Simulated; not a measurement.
# Cd2Cl3: one candidate structure, part 2 of 2

Where does Cd2Cl3 go from the start given, A-type sesquioxide type (P-3m1, No. 164)?

DFT PBE, scalar-relativistic, plane waves, PAW. Earlier steps stand in the parts before.

### 4 The relaxation

Contents of input.yaml:

```yaml
crystal:
  lattice:
    - [4.1045790974, 0.0, 0.0]
    - [-2.0522895487, 3.5546697702, 0.0]
    - [0.0, 0.0, 9.6154198357]
  atoms:
    - { symbol: Cd, position: [0.3333333333, 0.6666666667, 0.1860023098] }
    - { symbol: Cd, position: [0.6666666667, 0.3333333333, 0.8139976902] }
    - { symbol: Cl, position: [0.0, 0.0, 0.0] }
    - { symbol: Cl, position: [0.3333333333, 0.6666666667, 0.6801820651] }
    - { symbol: Cl, position: [0.6666666667, 0.3333333333, 0.3198179349] }
basis:
  ecutwfc: 420
kpoints:
  mp_grid: { grid: [12, 12, 4] }
hamiltonian:
  xc: pbe
scf:
  occupations: { method: gaussian, width: 0.1 }
output:
  forces: true
  stress: true
  eigenvalues: true
relax:
  adjacent_minimum: "off"
  f_tol: 0.01
  max_steps: 80
  cell: { stress_tol: 0.05 }
```

Run with:

```bash
$ dft run input.yaml --threads 1 --pin off --max-ram 2560MiB --backend cpu --events-out ev --progress --plain --runs-dir out
```

Log:

```text
Warning: RAYON_NUM_THREADS=1 ignored (pool sized by the plan → 1); use --threads N
Engine: dft, x86_64-unknown-linux-gnu
Pseudopotentials: kind: paw
Pseudopotential: Cd, paw, valence charge 20, recommended cutoff 420 eV (normal), Cd.paw
Pseudopotential: Cl, paw, valence charge 7, recommended cutoff 420 eV (normal), Cl.paw
Functional definition: PBE
  parameter kappa = 0.804
  parameter beta = 0.06672455060314922
  exchange = pbe_x(kappa = kappa, mu = beta*pi^2/3)
  correlation = pbe_c(beta = beta)
Crystal: 5 atoms, lattice volume = 140.293 Å³
Basis set: ecut = 420 eV, 2709 PW (Γ), exchange–correlation on 60×60×144 points (8 copies of the dense FFT grid, shifted against one another)
Bands: 37, of which v1, the nominal top of the filled ones, is band 31 counted from 1 (30 counted from 0)
Symmetry: 12 space group operations
Space group: P-3m1 (ITA 164), of the structure as read, at distance tolerance 5.2e-5 Å
k-points: 69 of 576
Non-local potential: Cd, projectors of the file, l = 0: 3, l = 1: 2, l = 2: 2, l = 3: 1
Non-local potential: Cl, projectors of the file, l = 0: 2, l = 1: 2, l = 2: 2
PAW form: soft (Blöchl's): semilocal exchange-correlation on the pseudo side does not see the compensation charge
PAW one-centre angular grid: Cd, 590 points (default); XC on 64 Gauss nodes
PAW one-centre angular grid: Cl, 110 points (default); XC on 64 Gauss nodes
Initial density: superposition of atomic densities (neutral atoms: chi_scale 0, normalization atom), corrected by the library's trained network
Initial wavefunctions: pseudopotential atomic-orbital guess
Functional: x = pbe(κ = 0.804, μ = 0.2195149727645171), c = pbe(β = 0.06672455060314922)
SCF iter   1: F=—  HF=-19751.234160 eV  |F-HF|=—  |Δ(HF+E_count)|=         —  Δρ=1.60e-3  dr2=1.38e-2  ethr=1.77e-3  ⟨swp⟩=6.2  Hψ=10047  notcnv=0
preconditioner: auto → LDOS  [metal: Δε(μ)=0.024 eV  Ē_g=11.819 eV  σ=0.100 eV  W_gap=0.14  n_scr=36 (ndim 8)  ℏωp=21.0 eV  f_vac=0.173  D(μ)=2.28/eV (n_scr^D=4)  β→1.0]
SCF iter   2: F=—  HF=-19751.233525 eV  |F-HF|=—  |Δ(HF+E_count)|=   6.35e-4  Δρ=1.73e-3  dr2=4.78e-3  ethr=2.26e-5  ⟨swp⟩=2.4  Hψ=4562  notcnv=0  defer=29
SCF iter   3: F=—  HF=-19751.232460 eV  |F-HF|=—  |Δ(HF+E_count)|=   1.07e-3  Δρ=5.53e-4  dr2=1.07e-3  ethr=7.84e-6  ⟨swp⟩=2.0  Hψ=4416  notcnv=0  defer=29
SCF iter   4: F=—  HF=-19751.232275 eV  |F-HF|=—  |Δ(HF+E_count)|=   1.85e-4  Δρ=2.47e-4  dr2=1.48e-4  ethr=1.75e-6  ⟨swp⟩=2.2  Hψ=4066  notcnv=0  defer=29
SCF iter   5: F=—  HF=-19751.232245 eV  |F-HF|=—  |Δ(HF+E_count)|=   3.00e-5  Δρ=6.24e-5  dr2=5.40e-6  ethr=2.43e-7  ⟨swp⟩=2.1  Hψ=3997  notcnv=0  defer=29
SCF iter   6: F=—  HF=-19751.232241 eV  |F-HF|=—  |Δ(HF+E_count)|=   4.02e-6  Δρ=1.51e-5  dr2=4.63e-7  ethr=8.86e-9  ⟨swp⟩=2.1  Hψ=4413  notcnv=0  defer=28
SCF iter   7: F=-19751.232241 eV  HF=-19751.232241 eV  |F-HF|=1.05e-8  |Δ(HF+E_count)|=   3.85e-7  Δρ=3.72e-6  dr2=2.57e-8  ethr=1.64e-10  ⟨swp⟩=8.7  Hψ=11131  notcnv=0
SCF 1 converged in 7 iterations: F = -19751.232241 eV  dr2 = 2.57e-8
relax step   1: F+E_penalty+E_count = -19751.23224113 eV  Δ(F+E_penalty+E_count) = +0.000e0 eV  max|allowed force component| = 1.935e-3 eV/Å  Δτ_max = 0.0000 Å  P = -0.000 GPa  Ω = 140.293 Å³  (7 SCF iters, dr2 threshold 1.00e-7 eV, accepted)
Crystal: 5 atoms, lattice volume = 140.581 Å³
Initial density: handed on by an earlier stage of this run
Initial wavefunctions: those handed on with the density
iter 1 solved again at ethr=8.88e-7 eV; its pass at ethr=3.10e-3 eV (dr2=5.42e-4 eV) is discarded
SCF iter   1: F=—  HF=-19751.232916 eV  |F-HF|=—  |Δ(HF+E_count)|=         —  Δρ=6.17e-4  dr2=4.69e-4  ethr=8.88e-7  ⟨swp⟩=2.5  Hψ=11373  notcnv=0
preconditioner: auto → LDOS  [metal: Δε(μ)=0.023 eV  Ē_g=11.835 eV  σ=0.100 eV  W_gap=0.13  n_scr=36 (ndim 8)  ℏωp=21.0 eV  f_vac=0.173  D(μ)=2.28/eV (n_scr^D=4)  β→1.0]
SCF iter   2: F=—  HF=-19751.232934 eV  |F-HF|=—  |Δ(HF+E_count)|=   1.77e-5  Δρ=5.02e-4  dr2=4.39e-4  ethr=7.69e-7  ⟨swp⟩=2.0  Hψ=4539  notcnv=0
SCF iter   3: F=—  HF=-19751.232768 eV  |F-HF|=—  |Δ(HF+E_count)|=   1.65e-4  Δρ=5.72e-5  dr2=2.22e-6  ethr=7.20e-7  ⟨swp⟩=2.0  Hψ=3907  notcnv=0
SCF iter   4: F=—  HF=-19751.232767 eV  |F-HF|=—  |Δ(HF+E_count)|=   8.84e-7  Δρ=3.15e-5  dr2=9.84e-7  ethr=3.64e-9  ⟨swp⟩=2.0  Hψ=4678  notcnv=0
SCF iter   5: F=—  HF=-19751.232767 eV  |F-HF|=—  |Δ(HF+E_count)|=   3.17e-7  Δρ=3.27e-6  dr2=4.14e-8  ethr=1.61e-9  ⟨swp⟩=2.0  Hψ=4284  notcnv=0
SCF iter   6: F=-19751.232767 eV  HF=-19751.232767 eV  |F-HF|=2.99e-9  |Δ(HF+E_count)|=   6.25e-9  Δρ=1.58e-6  dr2=5.14e-9  ethr=6.63e-11  ⟨swp⟩=4.8  Hψ=8871  notcnv=0
SCF 2 converged in 6 iterations: F = -19751.232767 eV  dr2 = 5.14e-9
relax step   2: F+E_penalty+E_count = -19751.23276690 eV  Δ(F+E_penalty+E_count) = -5.258e-4 eV  max|allowed force component| = 1.337e-3 eV/Å  Δτ_max = 0.0082 Å  P = +0.028 GPa  Ω = 140.581 Å³  energy of the carried Pulay correction = -4.402e-5 eV  (6 SCF iters, dr2 threshold 4.04e-8 eV, accepted)
Crystal: 5 atoms, lattice volume = 142.438 Å³
Basis set: ecut = 420 eV, 2793 PW (Γ), exchange–correlation on 60×60×144 points (8 copies of the dense FFT grid, shifted against one another)
iter 1 solved again at ethr=1.76e-5 eV; its pass at ethr=3.10e-3 eV (dr2=1.07e-2 eV) is discarded
SCF iter   1: F=—  HF=-19751.237177 eV  |F-HF|=—  |Δ(HF+E_count)|=         —  Δρ=2.88e-3  dr2=1.07e-2  ethr=1.76e-5  ⟨swp⟩=1.5  Hψ=11712  notcnv=0
preconditioner: auto → LDOS  [metal: Δε(μ)=0.024 eV  Ē_g=11.824 eV  σ=0.100 eV  W_gap=0.14  n_scr=36 (ndim 8)  ℏωp=20.9 eV  f_vac=0.184  D(μ)=2.31/eV (n_scr^D=4)  β→1.0]
SCF iter   2: F=—  HF=-19751.237488 eV  |F-HF|=—  |Δ(HF+E_count)|=   3.10e-4  Δρ=2.39e-3  dr2=1.02e-2  ethr=1.76e-5  ⟨swp⟩=2.0  Hψ=4926  notcnv=0
SCF iter   3: F=—  HF=-19751.233764 eV  |F-HF|=—  |Δ(HF+E_count)|=   3.72e-3  Δρ=2.70e-4  dr2=5.03e-5  ethr=1.67e-5  ⟨swp⟩=2.0  Hψ=3908  notcnv=0
SCF iter   4: F=—  HF=-19751.233781 eV  |F-HF|=—  |Δ(HF+E_count)|=   1.70e-5  Δρ=1.49e-4  dr2=1.83e-5  ethr=8.24e-8  ⟨swp⟩=2.0  Hψ=4677  notcnv=0
SCF iter   5: F=—  HF=-19751.233786 eV  |F-HF|=—  |Δ(HF+E_count)|=   5.26e-6  Δρ=1.82e-5  dr2=4.73e-7  ethr=3.00e-8  ⟨swp⟩=2.2  Hψ=4414  notcnv=0
SCF iter   6: F=—  HF=-19751.233787 eV  |F-HF|=—  |Δ(HF+E_count)|=   3.00e-7  Δρ=6.53e-6  dr2=8.94e-8  ethr=7.76e-10  ⟨swp⟩=2.0  Hψ=4031  notcnv=0
SCF iter   7: F=-19751.233787 eV  HF=-19751.233787 eV  |F-HF|=2.63e-9  |Δ(HF+E_count)|=   1.02e-8  Δρ=2.74e-6  dr2=1.12e-8  ethr=6.32e-11  ⟨swp⟩=5.3  Hψ=9651  notcnv=0
SCF 3 converged in 7 iterations: F = -19751.233787 eV  dr2 = 1.12e-8
relax step   3: F+E_penalty+E_count = -19751.23378679 eV  Δ(F+E_penalty+E_count) = -1.020e-3 eV  max|allowed force component| = 5.782e-3 eV/Å  Δτ_max = 0.0374 Å  P = +0.026 GPa  Ω = 142.438 Å³  energy of the carried Pulay correction = -3.263e-4 eV  (7 SCF iters, dr2 threshold 3.85e-8 eV, accepted)
Crystal: 5 atoms, lattice volume = 143.544 Å³
iter 1 solved again at ethr=7.10e-6 eV; its pass at ethr=3.10e-3 eV (dr2=4.33e-3 eV) is discarded
SCF iter   1: F=—  HF=-19751.235211 eV  |F-HF|=—  |Δ(HF+E_count)|=         —  Δρ=1.69e-3  dr2=4.29e-3  ethr=7.10e-6  ⟨swp⟩=1.3  Hψ=11595  notcnv=0
preconditioner: auto → LDOS  [metal: Δε(μ)=0.032 eV  Ē_g=11.831 eV  σ=0.100 eV  W_gap=0.18  n_scr=36 (ndim 8)  ℏωp=20.8 eV  f_vac=0.189  D(μ)=2.30/eV (n_scr^D=4)  β→1.0]
SCF iter   2: F=—  HF=-19751.235292 eV  |F-HF|=—  |Δ(HF+E_count)|=   8.13e-5  Δρ=1.49e-3  dr2=4.18e-3  ethr=7.03e-6  ⟨swp⟩=2.0  Hψ=4538  notcnv=0
SCF iter   3: F=—  HF=-19751.233770 eV  |F-HF|=—  |Δ(HF+E_count)|=   1.52e-3  Δρ=1.55e-4  dr2=2.20e-5  ethr=6.86e-6  ⟨swp⟩=2.0  Hψ=3908  notcnv=0
SCF iter   4: F=—  HF=-19751.233787 eV  |F-HF|=—  |Δ(HF+E_count)|=   1.74e-5  Δρ=8.46e-5  dr2=6.12e-6  ethr=3.61e-8  ⟨swp⟩=2.0  Hψ=4539  notcnv=0
SCF iter   5: F=—  HF=-19751.233783 eV  |F-HF|=—  |Δ(HF+E_count)|=   4.21e-6  Δρ=1.58e-5  dr2=6.75e-7  ethr=1.00e-8  ⟨swp⟩=2.0  Hψ=4412  notcnv=0
SCF iter   6: F=—  HF=-19751.233792 eV  |F-HF|=—  |Δ(HF+E_count)|=   8.79e-6  Δρ=6.06e-6  dr2=1.29e-7  ethr=1.11e-9  ⟨swp⟩=2.4  Hψ=3841  notcnv=0
SCF iter   7: F=—  HF=-19751.233792 eV  |F-HF|=—  |Δ(HF+E_count)|=   1.48e-8  Δρ=2.36e-6  dr2=7.77e-9  ethr=2.12e-10  ⟨swp⟩=2.0  Hψ=3762  notcnv=0
SCF iter   8: F=—  HF=-19751.233792 eV  |F-HF|=—  |Δ(HF+E_count)|=   1.34e-9  Δρ=4.50e-7  dr2=2.84e-10  ethr=1.27e-11  ⟨swp⟩=2.0  Hψ=4024  notcnv=0
SCF iter   9: F=-19751.233792 eV  HF=-19751.233792 eV  |F-HF|=7.28e-12  |Δ(HF+E_count)|=  2.22e-10  Δρ=7.53e-8  dr2=9.14e-12  ethr=1.00e-12  ⟨swp⟩=5.0  Hψ=8795  notcnv=0
SCF 4 converged in 9 iterations: F = -19751.233792 eV  dr2 = 9.14e-12
relax step   4: F+E_penalty+E_count = -19751.23379179 eV  Δ(F+E_penalty+E_count) = -5.001e-6 eV  max|allowed force component| = 9.390e-3 eV/Å  Δτ_max = 0.0273 Å  P = +0.057 GPa  Ω = 143.544 Å³  energy of the carried Pulay correction = -4.930e-4 eV  (9 SCF iters, accepted)
Crystal: 5 atoms, lattice volume = 144.054 Å³
iter 1 solved again at ethr=7.18e-7 eV; its pass at ethr=3.10e-3 eV (dr2=4.38e-4 eV) is discarded
SCF iter   1: F=—  HF=-19751.233887 eV  |F-HF|=—  |Δ(HF+E_count)|=         —  Δρ=4.96e-4  dr2=3.72e-4  ethr=7.18e-7  ⟨swp⟩=2.2  Hψ=11337  notcnv=0
preconditioner: auto → LDOS  [metal: Δε(μ)=0.036 eV  Ē_g=11.829 eV  σ=0.100 eV  W_gap=0.20  n_scr=36 (ndim 8)  ℏωp=20.8 eV  f_vac=0.190  D(μ)=2.29/eV (n_scr^D=4)  β→1.0]
SCF iter   2: F=—  HF=-19751.233892 eV  |F-HF|=—  |Δ(HF+E_count)|=   4.93e-6  Δρ=4.42e-4  dr2=3.51e-4  ethr=6.09e-7  ⟨swp⟩=2.0  Hψ=4539  notcnv=0
SCF iter   3: F=—  HF=-19751.233769 eV  |F-HF|=—  |Δ(HF+E_count)|=   1.23e-4  Δρ=5.15e-5  dr2=4.70e-6  ethr=5.75e-7  ⟨swp⟩=2.0  Hψ=3908  notcnv=0
SCF iter   4: F=—  HF=-19751.233773 eV  |F-HF|=—  |Δ(HF+E_count)|=   3.76e-6  Δρ=3.52e-5  dr2=1.19e-6  ethr=7.70e-9  ⟨swp⟩=2.0  Hψ=4486  notcnv=0
SCF iter   5: F=—  HF=-19751.233773 eV  |F-HF|=—  |Δ(HF+E_count)|=   3.02e-7  Δρ=7.64e-6  dr2=1.57e-7  ethr=1.95e-9  ⟨swp⟩=2.0  Hψ=4141  notcnv=0
SCF iter   6: F=—  HF=-19751.233773 eV  |F-HF|=—  |Δ(HF+E_count)|=   9.47e-9  Δρ=2.40e-6  dr2=1.73e-8  ethr=2.57e-10  ⟨swp⟩=2.2  Hψ=3729  notcnv=0
SCF iter   7: F=-19751.233773 eV  HF=-19751.233773 eV  |F-HF|=2.84e-10  |Δ(HF+E_count)|=   2.03e-9  Δρ=7.63e-7  dr2=7.04e-10  ethr=1.36e-11  ⟨swp⟩=4.1  Hψ=8477  notcnv=0
SCF 5 converged in 7 iterations: F = -19751.233773 eV  dr2 = 7.04e-10
relax step   5: F+E_penalty+E_count = -19751.23377261 eV  Δ(F+E_penalty+E_count) = +1.918e-5 eV  max|allowed force component| = 6.496e-4 eV/Å  Δτ_max = 0.0062 Å  P = +0.008 GPa  Ω = 144.054 Å³  energy of the carried Pulay correction = -5.695e-4 eV  (7 SCF iters, dr2 threshold 8.28e-9 eV, accepted)
Initial wavefunctions: pseudopotential atomic-orbital guess (no wavefunctions were taken with the density)
iter 1 solved again at ethr=3.53e-7 eV; its pass at ethr=3.10e-3 eV (dr2=2.16e-4 eV) is discarded
SCF iter   1: F=—  HF=-19751.234255 eV  |F-HF|=—  |Δ(HF+E_count)|=         —  Δρ=5.92e-5  dr2=8.56e-7  ethr=3.53e-7  ⟨swp⟩=3.0  Hψ=16332  notcnv=0
preconditioner: auto → LDOS  [metal: Δε(μ)=0.036 eV  Ē_g=11.832 eV  σ=0.100 eV  W_gap=0.20  n_scr=36 (ndim 8)  ℏωp=20.8 eV  f_vac=0.190  D(μ)=2.29/eV (n_scr^D=4)  β→1.0]
SCF iter   2: F=—  HF=-19751.234289 eV  |F-HF|=—  |Δ(HF+E_count)|=   3.44e-5  Δρ=2.42e-5  dr2=4.99e-7  ethr=1.40e-9  ⟨swp⟩=2.0  Hψ=4668  notcnv=0
SCF iter   3: F=—  HF=-19751.234289 eV  |F-HF|=—  |Δ(HF+E_count)|=   1.91e-7  Δρ=9.87e-6  dr2=8.97e-8  ethr=8.18e-10  ⟨swp⟩=2.0  Hψ=4530  notcnv=0
SCF iter   4: F=—  HF=-19751.234289 eV  |F-HF|=—  |Δ(HF+E_count)|=   1.62e-8  Δρ=2.28e-6  dr2=4.60e-9  ethr=1.47e-10  ⟨swp⟩=2.6  Hψ=4868  notcnv=0
SCF iter   5: F=—  HF=-19751.234289 eV  |F-HF|=—  |Δ(HF+E_count)|=  3.49e-10  Δρ=3.33e-7  dr2=1.22e-10  ethr=7.55e-12  ⟨swp⟩=2.0  Hψ=4261  notcnv=0
SCF iter   6: F=-19751.234289 eV  HF=-19751.234289 eV  |F-HF|=0.00e0  |Δ(HF+E_count)|=  2.91e-11  Δρ=3.62e-8  dr2=1.56e-12  ethr=1.00e-12  ⟨swp⟩=4.4  Hψ=8912  notcnv=0
SCF 6 converged in 6 iterations: F = -19751.234289 eV  dr2 = 1.56e-12
relax step   6: F+E_penalty+E_count = -19751.23428918 eV  Δ(F+E_penalty+E_count) = -5.166e-4 eV  max|allowed force component| = 6.012e-4 eV/Å  Δτ_max = 0.0000 Å  P = +0.006 GPa  Ω = 144.054 Å³  stress off target by 8.60e-3 GPa  SCF on the basis re-selected at this cell (its energy is not comparable with the rows above)  (6 SCF iters)
basis re-selected at this cell: Δ(F+E_penalty+E_count) = -5.166e-4 eV, ΔP = -0.002 GPa vs the last step (what re-selecting the basis moved, of the pressure what is left beyond the Pulay correction that the steps carried, after the strain that the cell walked since its last selection, with what the two solves' SCF thresholds leave and, on support functions, any second-order correction that the steps lacked; it is no measure of the basis error at this ecutwfc). This SCF's stress stands 8.60e-3 GPa from its target on what of the cell is left free (relax.cell.stress_tol is 5.00e-2 GPa) and its largest allowed force component is 6.01e-4 eV/Å (relax.f_tol is 1.00e-2 eV/Å): within both
SCF converged after 6 iterations
Free energy (F): -19751.234289 eV
Harris-Foulkes:  -19751.234289 eV  (|F-HF|=0.00e0)
Internal energy: -19751.222821 eV  (E = F + TS)
E sigma→0 (E₀):  -19751.228555 eV
Entropy (-TS):   -0.011468 eV (-2.294 meV/atom)
Fermi energy:    6.261874 eV
--- Per-component energies (eV) ---
  E_band       = -1178.216111
  E_kinetic    = 1490.283116
  E_local      = -10633.685110  (includes V_loc(G=0)·N_el)
  E_nonlocal   = 154.487409
  E_hartree    = 4845.644316
  E_xc         = -671.935024
  E_vxc        = -805.261356  (∫ρ·V_xc dr)
  E_paw        = -10146.718109  (= ΣΔE_a)
  E_vpaw       = -1075.329183  (= ΣTr[D̂ρ^β])
  E_aug_tail   = 0.000297  (compensation charges beyond the density's cutoff)
  E_ewald      = -4789.299717
  E_smearing   = -0.011468  (= −TS)
  E_closure    = 0.000000  (closes the sum)
  Σ components = -19751.234289   (vs F -19751.234289, Δ=0.00e0)
--- Forces (eV/Å), atoms counted from 1 ---
  atom   1  Cd     0.00000000     0.00000000    -0.00025266
  atom   2  Cd     0.00000000    -0.00000000     0.00025266
  atom   3  Cl     0.00000000     0.00000000     0.00000000
  atom   4  Cl     0.00000000     0.00000000    -0.00060121
  atom   5  Cl     0.00000000    -0.00000000     0.00060121
  max |Σ_I F_I| component: 9.25e-18 eV/Å
--- Stress (GPa, compression-positive) ---
        0.008599       0.000000       0.000000
        0.000000       0.008599      -0.000000
        0.000000      -0.000000       0.001761
  P = ⅓ Tr σ = 0.0063 GPa (0.063 kbar)
--- Band table (eV; the first three rows and the last of 69) ---
  k-point 0: bands = ["-97.0813", "-97.0813", "-58.1627", "-58.1625", "-58.1540", "-58.1540", "-58.1540", "-58.1540", "-10.7180", "-10.2323", "-10.1820", "-3.2975", "-3.2975", "-3.2255", "-3.2255", "-3.1253", "-3.1019", "-3.0073", "-3.0073", "-2.9732", "-2.9732", "-0.1353", "1.0229", "1.8214", "1.8214", "2.2898", "2.3714", "2.3714", "2.4704", "2.4704", "4.9094", "6.7896", "8.1323", "10.8674", "11.0134", "11.0134", "11.8858"]
  k-point 1: bands = ["-97.0813", "-97.0813", "-58.1627", "-58.1625", "-58.1540", "-58.1540", "-58.1540", "-58.1540", "-10.7162", "-10.2514", "-10.1646", "-3.2977", "-3.2977", "-3.2252", "-3.2252", "-3.1302", "-3.0978", "-3.0073", "-3.0073", "-2.9732", "-2.9732", "-0.1552", "1.1210", "1.8199", "1.8199", "2.1594", "2.3821", "2.3821", "2.4613", "2.4613", "5.0590", "6.6361", "8.1804", "10.8160", "10.9947", "10.9947", "12.0546"]
  k-point 2: bands = ["-97.0813", "-97.0813", "-58.1626", "-58.1625", "-58.1540", "-58.1540", "-58.1540", "-58.1540", "-10.7143", "-10.2650", "-10.1527", "-3.2979", "-3.2979", "-3.2250", "-3.2250", "-3.1341", "-3.0947", "-3.0073", "-3.0073", "-2.9733", "-2.9733", "-0.1737", "1.2416", "1.8183", "1.8183", "2.0089", "2.3963", "2.3963", "2.4487", "2.4487", "5.2287", "6.4646", "8.2221", "10.7726", "10.9769", "10.9769", "12.2512"]
  k-point 68: bands = ["-97.0813", "-97.0813", "-58.1625", "-58.1625", "-58.1544", "-58.1544", "-58.1544", "-58.1543", "-10.4546", "-10.0736", "-10.0736", "-3.2457", "-3.1182", "-3.0694", "-3.0694", "-3.0064", "-2.9680", "-2.9507", "-2.9507", "-2.9197", "-2.9197", "-0.0021", "-0.0021", "0.5229", "0.9995", "0.9995", "1.4303", "2.0858", "2.0858", "2.2054", "6.9948", "6.9948", "9.8947", "10.6159", "10.6159", "11.3451", "11.5428"]
--- Relaxed structure (5 steps of the walk, 5 accepted, 1 SCFs on fresh bases) ---
  F+E_penalty+E_count = -19751.23428918 eV   max|allowed force component| = 6.012e-4 eV/Å   (the final SCF, on the basis selected at the relaxed cell)
  cell:  # Å, volume = 144.0537 Å³
    - [4.0878360207836275, 4.487995542885089e-33, -2.637014330282764e-33]
    - [-2.0439180103918138, 3.540169840503714, 4.098441887198594e-18]
    - [-2.375958026830554e-33, 1.1086329241623398e-17, 9.954212630409565]
  atoms:
    - { symbol: Cd, position: [0.3333333333333333, 0.6666666666666666, 0.1809172720254534] }
    - { symbol: Cd, position: [0.6666666666666666, 0.3333333333333333, 0.8190827279745467] }
    - { symbol: Cl, position: [7.59785629884091e-35, 4.560173353140401e-35, -3.608211613467255e-19] }
    - { symbol: Cl, position: [0.3333333333333333, 0.6666666666666666, 0.6883988838299221] }
    - { symbol: Cl, position: [0.6666666666666666, 0.3333333333333333, 0.3116011161700779] }
```

It took 56 s on 1 thread of Intel Xeon 6975P-C (Granite Rapids), shared host; peak memory 0.62 GiB.

Step by step:

| step | energy from step 1 (eV/cell) | largest force component (eV/Å) | pressure (GPa) | volume (Å³) |
| --- | --- | --- | --- | --- |
| 1 | 0.0000 | 0.0019 | 0.00 | 140.29 |
| 2 | -0.0005 | 0.0013 | 0.03 | 140.58 |
| 3 | -0.0015 | 0.0058 | 0.03 | 142.44 |
| 4 | -0.0016 | 0.0094 | 0.06 | 143.54 |
| 5 | -0.0015 | 0.0006 | 0.01 | 144.05 |
| 6 | -0.0020 | 0.0006 | 0.01 | 144.05 |

Step 1 is the start. Step 6 repeats the geometry before it on a plane-wave basis chosen anew for that cell, so its energy need not be comparable with the rows above.

|  | before | after | change |
| --- | --- | --- | --- |
| a (Å) | 4.105 | 4.088 | -0.4 % |
| b (Å) | 4.105 | 4.088 | -0.4 % |
| c (Å) | 9.615 | 9.954 | +3.5 % |
| volume (Å³/atom) | 28.06 | 28.81 | +2.7 % |
| shortest distance (Å) | 2.697 | 2.695 | -0.1 % |
| space group (0.01 Å) | P-3m1 | P-3m1 | same |

Forces and stress were held to the start's 12 operations: a distortion of lower symmetry was not tested.

### 5 Results

What follows sums up all 2 parts. Changes of volume or cell count from the first structure of part 1.

Formation energies count from the elements, computed with the same settings in runs not shown here.

```
                          quantity                                                                       value
                              cell  a = 4.088 Å, b = 4.088 Å, c = 9.954 Å, α = 90.00°, β = 90.00°, γ = 120.00°
                       space group                                                             P-3m1 (No. 164)
                            volume                                                               28.81 Å³/atom
                   gap on the mesh                                                                none (metal)
formation energy from the elements                                                              -0.798 eV/atom
```

In words: The space group stayed P-3m1, and from the first guess the volume went from 24.53 to 28.81 Å³/atom. With -0.80 eV/atom it lies under the elements, which doesn't yet make it stable against other compounds of them. The final runs have no spin polarisation, so no magnetic state was tried and one may lie lower. Layers here are held mostly by dispersion, which this level lacks, so their spacing and the stiffness across them are unreliable there.
